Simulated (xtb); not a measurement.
**GFN0-xTB run of CH5Ge2NS (SMILES N#[C][GeH2][GeH2][SH])**

Aim: the energy change on altering one bond length of CH5Ge2NS at GFN0-xTB, from 2 runs. 

The calculation is run with xtb 6.7.1.

16 further runs of the same task are left out: 16 set aside as unsound or not needed.

### 1 The structure to begin with

The species is CH5Ge2NS (10 atoms), meant as a singlet with charge 0. As SMILES, `N#[C][GeH2][GeH2][SH]`. Geometry: a GFN2-xTB relaxation, a rough one for these elements and not checked as a minimum. This is one conformer, not always the lowest.

Bond lengths: N1–C2 1.145 Å, C2–Ge3 1.915 Å, Ge3–Ge4 2.413 Å, Ge4–S5 2.206 Å, Ge3–H6 1.504 Å, Ge3–H7 1.512 Å, Ge4–H8 1.523 Å, Ge4–H9 1.511 Å, S5–H10 1.329 Å. Some angles: N1–C2–Ge3 178.3°, C2–Ge3–Ge4 112.0°, Ge3–Ge4–S5 113.8°, C2–Ge3–H6 104.1°, C2–Ge3–H7 103.4°, Ge4–Ge3–H6 114.9°, Ge4–Ge3–H7 114.4°, Ge3–Ge4–H8 109.7°, Ge3–Ge4–H9 112.5°, S5–Ge4–H8 109.5°.

### 2 Energy and gradient at GFN0-xTB

xtb.inp reads:

```
$chrg 0
$spin 0
$end
```

in.coord reads:

```
$coord angs
    -2.3568600     1.9179900     1.2810500  N
    -1.4026000     1.2859500     1.2608400  C
     0.1739900     0.2019800     1.1826200  Ge
     0.2683500    -1.1106200    -0.8404800  Ge
     0.2528700     0.0972900    -2.6858300  S
     0.1327400    -0.5984500     2.4556400  H
     1.2957600     1.2045800     1.3299100  H
     1.5070600    -1.9957400    -0.8214300  H
    -0.8987300    -2.0611500    -0.9685700  H
     1.0274200     1.0581600    -2.1937500  H
$end
```

The run is started by

```
$ xtb in.coord --input xtb.inp --gfn 0 --grad > run.log 2> xtb.err
```

The program printed:

```text
* xtb version 6.7.1
[...]
          :  # basis functions                  48          :
[...]
          :  # electrons                        28          :
[...]
 Zeroth order Hamiltonian       ...        0 min,  0.000 sec ( 11.642%)
[...]
         ::                     SUMMARY                     ::
         :::::::::::::::::::::::::::::::::::::::::::::::::::::
         :: total energy             -15.276206384888 Eh    ::
         :: gradient norm              0.041122772987 Eh/a0 ::
         :: HOMO-LUMO gap              4.037591456697 eV    ::
         ::.................................................::
         :: H0 energy                -15.238442239176 Eh    ::
         :: repulsion energy           0.161786460878 Eh    ::
         :: electrostat energy        -0.186063650512 Eh    ::
         :: -> Gsolv                   0.000000000000 Eh    ::
         ::    -> Gsasa                0.000000000000 Eh    ::
         ::    -> Gshift               0.000000000000 Eh    ::
         :: dispersion energy         -0.002921040410 Eh    ::
         :: short-range corr.         -0.010565915668 Eh    ::
         :: add. restraining           0.000000000000 Eh    ::
         :: total charge               0.000000000000 e     ::
         :::::::::::::::::::::::::::::::::::::::::::::::::::::
[...]
        14        2.0000           -0.4186049             -11.3908 (HOMO)
        15                         -0.2702261              -7.3532 (LUMO)
[...]
     #   Z          covCN         q      C6AA      α(0)
     1   7 N        0.912    -0.598    35.856     8.667
     2   6 C        1.805     0.121    28.691     8.646
     3  32 Ge       3.714     0.521   176.306    23.683
     4  32 Ge       3.703     0.516   176.447    23.694
     5  16 S        1.812    -0.187   146.329    20.396
     6   1 H        0.937    -0.106     5.755     3.751
     7   1 H        0.935    -0.107     5.795     3.764
     8   1 H        0.932    -0.122     6.398     3.955
     9   1 H        0.935    -0.105     5.728     3.742
    10   1 H        0.923     0.066     2.131     2.283
[...]
          | TOTAL ENERGY              -15.276206384888 Eh   |
          | GRADIENT NORM               0.041122772987 Eh/α |
          | HOMO-LUMO GAP               4.037591456697 eV   |
           -------------------------------------------------
[...]
```

Standard error:

```text
normal termination of xtb
```

Run time: 0.043 s. Hardware: 1 thread of Intel Xeon Platinum 8375C at 2.90GHz (Ice Lake), shared host.

### 3 The distorted shape

mol.xyz reads:

```xyz
10

N     -2.47306     1.77383     1.20722
C     -1.51880     1.14179     1.18701
Ge     0.05778     0.05782     1.10879
Ge     0.15214    -1.25478    -0.91431
S      0.13666    -0.04687    -2.75966
H      0.01654    -0.74261     2.38181
H      1.17955     1.06042     1.25608
H      1.39086    -2.13990    -0.89526
H     -1.01493    -2.20531    -1.04240
H      1.02742     1.05816    -2.19375
```

The run is started by

```
$ xtb mol.xyz --gfn 0 --grad --json -P 1 > out.txt
```

The program printed:

```text
* xtb version 6.7.1
[...]
          :  # basis functions                  48          :
[...]
          :  # electrons                        28          :
[...]
 Zeroth order Hamiltonian       ...        0 min,  0.001 sec ( 12.371%)
[...]
         ::                     SUMMARY                     ::
         :::::::::::::::::::::::::::::::::::::::::::::::::::::
         :: total energy             -15.266473207684 Eh    ::
         :: gradient norm              0.070386838499 Eh/a0 ::
         :: HOMO-LUMO gap              4.037825664522 eV    ::
         ::.................................................::
         :: H0 energy                -15.219824435535 Eh    ::
         :: repulsion energy           0.153010783794 Eh    ::
         :: electrostat energy        -0.186168007783 Eh    ::
         :: -> Gsolv                   0.000000000000 Eh    ::
         ::    -> Gsasa                0.000000000000 Eh    ::
         ::    -> Gshift               0.000000000000 Eh    ::
         :: dispersion energy         -0.002925634731 Eh    ::
         :: short-range corr.         -0.010565913430 Eh    ::
         :: add. restraining           0.000000000000 Eh    ::
         :: total charge               0.000000000000 e     ::
         :::::::::::::::::::::::::::::::::::::::::::::::::::::
[...]
        14        2.0000           -0.4185831             -11.3902 (HOMO)
        15                         -0.2701958              -7.3524 (LUMO)
[...]
     #   Z          covCN         q      C6AA      α(0)
     1   7 N        0.912    -0.598    35.845     8.666
     2   6 C        1.805     0.121    28.684     8.645
     3  32 Ge       3.714     0.521   176.302    23.683
     4  32 Ge       3.703     0.517   176.430    23.693
     5  16 S        1.758    -0.181   146.062    20.378
     6   1 H        0.937    -0.105     5.752     3.750
     7   1 H        0.935    -0.106     5.790     3.762
     8   1 H        0.932    -0.122     6.385     3.951
     9   1 H        0.935    -0.105     5.726     3.741
    10   1 H        0.868     0.058     2.241     2.344
[...]
          | TOTAL ENERGY              -15.266473207684 Eh   |
          | GRADIENT NORM               0.070386838499 Eh/α |
          | HOMO-LUMO GAP               4.037825664522 eV   |
           -------------------------------------------------
[...]
```

Standard error:

```text
normal termination of xtb
```

Run time: 0.083 s. Hardware: 1 thread of Intel Xeon Platinum 8375C at 2.90GHz (Ice Lake), shared host.

### 4 Results

Level: GFN0-xTB.

| quantity | value |
| --- | --- |
| first shape: total energy | -15.27621 Eh |
| first shape: dipole moment | 5.29 D |
| first shape: HOMO energy | -11.39 eV |
| first shape: LUMO energy | -7.35 eV |
| first shape: HOMO–LUMO gap | 4.04 eV |
| first shape: dispersion energy | -7.67 kJ/mol |
| first shape: largest force on an atom | 1.248 eV/Å |
| first shape: mean polarisability (D4 model) | 102.6 bohr³ |
| distorted shape: total energy | -15.26647 Eh |
| distorted shape: dipole moment | 5.15 D |
| distorted shape: HOMO energy | -11.39 eV |
| distorted shape: LUMO energy | -7.35 eV |
| distorted shape: HOMO–LUMO gap | 4.04 eV |
| distorted shape: dispersion energy | -7.68 kJ/mol |
| distorted shape: largest force on an atom | 2.133 eV/Å |
| distorted shape: mean polarisability (D4 model) | 102.6 bohr³ |
| energy change with the S5–H10 bond stretched from 1.329 to 1.528 Å | 0.265 eV |

In words: With the S5–H10 bond stretched from 1.329 to 1.528 Å the energy rises by 0.26 eV (6.1 kcal/mol). The first shape isn't relaxed at this level, so the change isn't measured from a minimum. The largest force (first shape) is 1.25 eV/Å: the shape isn't a stationary point for this species at this level.
